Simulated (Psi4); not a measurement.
# SiF3 (trifluorosilyl) at UB3LYP/def2-TZVPD (density fitting, sweep point 4)

Aim: the vertical ionisation energy of SiF3 (trifluorosilyl) at UB3LYP/def2-TZVPD (density fitting, sweep point 4), from 2 runs. 

The results are computed with Psi4 1.11.

4 further runs of the same task are left out: 4 set aside as unsound or not needed.

## Step 1: The system as given

SiF3: 4 atoms, total charge 0, spin state doublet. As SMILES, `F[Si](F)F`. Geometry: relaxed at GFN2-xTB.

Bond lengths: F1–Si2 1.590 Å, Si2–F3 1.590 Å, Si2–F4 1.590 Å. Angles: F1–Si2–F3 104.5°, F1–Si2–F4 104.3°, F3–Si2–F4 104.5°.

## Step 2: A single-point energy at UB3LYP/def2-TZVPD (density fitting, sweep point 4)

Input file calc.inp:

```
memory 1600 mb

molecule m {
  0 2
  F      1.48889632    -0.96183280     2.11466023
  Si    -0.61461452     0.46118766     0.50807177
  F     -1.81933383    -1.68015550    -1.22236934
  F      0.94505203     2.18080064    -1.40036265
  units bohr
  symmetry c1
}

set basis def2-TZVPD
set reference uks
set puream true
set scf_type df
set dft_radial_points 99
set dft_spherical_points 590
set d_convergence 1e-05
set e_convergence 1e-05
set maxiter 100

result, w = energy('b3lyp', return_wfn=True)
print_variables()
```

The run is started by

```console
$ psi4 -i calc.inp -o calc.out -n 1
```

calc.out:

```text
[...]
  Running in c1 symmetry.
[...]
  Nuclear repulsion =  176.933542921009860
[...]
  Multiplicity = 2
[...]
  Nalpha       = 21
  Nbeta        = 20
[...]
    Number of basis functions: 163
[...]
   @DF-UKS iter   1:  -589.18385675077366   -3.94992e-01   4.46377e-03 DIIS/ADIIS
[...]
   @DF-UKS iter   6:  -589.33353091193544   -1.20623e-06   2.12250e-06 DIIS
[...]
   @S^2 Observed:                7.510217720E-01
[...]
    Orbital Energies [Eh]
    ---------------------
    Alpha Occupied:
       1A    -66.237746     2A    -24.711759     3A    -24.711596
       4A    -24.711574     5A     -5.388404     6A     -3.748182
       7A     -3.746524     8A     -3.746513     9A     -1.246442
      10A     -1.217984    11A     -1.217775    12A     -0.607444
      13A     -0.536410    14A     -0.536247    15A     -0.509881
      16A     -0.484446    17A     -0.484357    18A     -0.456399
      19A     -0.456203    20A     -0.440536    21A     -0.297426
    Alpha Virtual:
      22A     -0.004086    23A     -0.003805    24A      0.013641
      25A      0.044005    26A      0.076095    27A      0.076110
[...]
  @DF-UKS Final Energy:  -589.33353091193544
   => Energetics <=
    Nuclear Repulsion Energy =            176.9335429210098596
    One-Electron Energy =               -1171.6676851022596111
    Two-Electron Energy =                 447.7552165317686672
    DFT Exchange-Correlation Energy =     -42.3546052624542853
    Empirical Dispersion Energy =           0.0000000000000000
    VV10 Nonlocal Energy =                  0.0000000000000000
    Total Energy =                       -589.3335309119354406
[...]
 Multipole Moments:
 ------------------------------------------------------------------------------------
     Multipole            Electronic (a.u.)      Nuclear  (a.u.)        Total (a.u.)
 ------------------------------------------------------------------------------------
 L = 1.  Multiply by 2.5417464519 to convert [e a0] to [Debye]
 Dipole X            :         -0.0512103           -0.4104166           -0.4616270
 Dipole Y            :          0.0367574            0.3079639            0.3447213
 Dipole Z            :          0.0414302            0.3392714            0.3807015
 Magnitude           :                                                    0.6905548
[...]
```

Run time: 11 s. Hardware: 1 thread of Intel Xeon 6975P-C (Granite Rapids), shared host; peak memory 1.1 GiB.

## Step 3: The singlet cation, same level

Input file calc.inp:

```
memory 1600 MB

molecule geom {
  1 1
  F      1.48889632    -0.96183280     2.11466023
  Si    -0.61461452     0.46118766     0.50807177
  F     -1.81933383    -1.68015550    -1.22236934
  F      0.94505203     2.18080064    -1.40036265
  units au
  symmetry c1
}

set puream true
set scf_type df
set dft_radial_points 99
set dft_spherical_points 590
set d_convergence 1e-05
set e_convergence 1e-05

energy("b3lyp/def2-TZVPD")
```

The run is started by

```console
$ psi4 -n 1 calc.inp calc.out
```

calc.out:

```text
[...]
  Running in c1 symmetry.
[...]
  Nuclear repulsion =  176.933542921009860
[...]
  Multiplicity = 1
[...]
  Nalpha       = 20
  Nbeta        = 20
[...]
    Number of basis functions: 163
[...]
   @DF-RKS iter   1:  -588.75754347846271    3.13211e-02   4.29275e-03 ADIIS/DIIS
[...]
   @DF-RKS iter   7:  -588.92367717764375   -1.02385e-06   3.51251e-06 DIIS
[...]
    Orbital Energies [Eh]
    ---------------------
    Doubly Occupied:
       1A    -66.600622     2A    -24.997472     3A    -24.997242
       4A    -24.997153     5A     -5.742780     6A     -4.105464
       7A     -4.099534     8A     -4.099520     9A     -1.518014
      10A     -1.488358    11A     -1.488101    12A     -0.876301
      13A     -0.801221    14A     -0.801037    15A     -0.774987
      16A     -0.747732    17A     -0.747661    18A     -0.721464
      19A     -0.721232    20A     -0.705680
[...]
  @DF-RKS Final Energy:  -588.92367717764375
   => Energetics <=
    Nuclear Repulsion Energy =            176.9335429210098596
    One-Electron Energy =               -1159.5856677603137541
    Two-Electron Energy =                 435.7668159965286918
    DFT Exchange-Correlation Energy =     -42.0383683348684585
    Empirical Dispersion Energy =           0.0000000000000000
    VV10 Nonlocal Energy =                  0.0000000000000000
    Total Energy =                       -588.9236771776436399
[...]
 Multipole Moments:
 ------------------------------------------------------------------------------------
     Multipole            Electronic (a.u.)      Nuclear  (a.u.)        Total (a.u.)
 ------------------------------------------------------------------------------------
 L = 1.  Multiply by 2.5417464519 to convert [e a0] to [Debye]
 Dipole X            :         -0.8158949           -0.4104166           -1.2263116
 Dipole Y            :          0.6116120            0.3079639            0.9195759
 Dipole Z            :          0.6740952            0.3392714            1.0133665
 Magnitude           :                                                    1.8374906
[...]
```

It took 8.7 s on 1 thread of Intel Xeon 6975P-C (Granite Rapids), shared host; peak memory 1.1 GiB.

## Step 4: What came out

At UB3LYP/def2-TZVPD (density fitting, sweep point 4):

| quantity | value |
| --- | --- |
| doublet SiF3: total energy | -589.33353 Eh |
| doublet SiF3: dipole moment | 1.76 D |
| doublet SiF3: HOMO energy (highest over α and β) | -8.09 eV |
| doublet SiF3: LUMO energy (lowest over α and β) | -4.40 eV |
| doublet SiF3: ⟨S²⟩ | 0.751 |
| singlet cation: total energy | -588.92368 Eh |
| singlet cation: HOMO energy | -19.20 eV |
| singlet cation: LUMO energy | -13.98 eV |
| singlet cation: HOMO–LUMO gap | 5.23 eV |
| vertical ionisation energy (to the singlet cation) | 11.153 eV |

What this shows: Removing an electron at fixed nuclei costs 11.15 eV (1076 kJ/mol). 
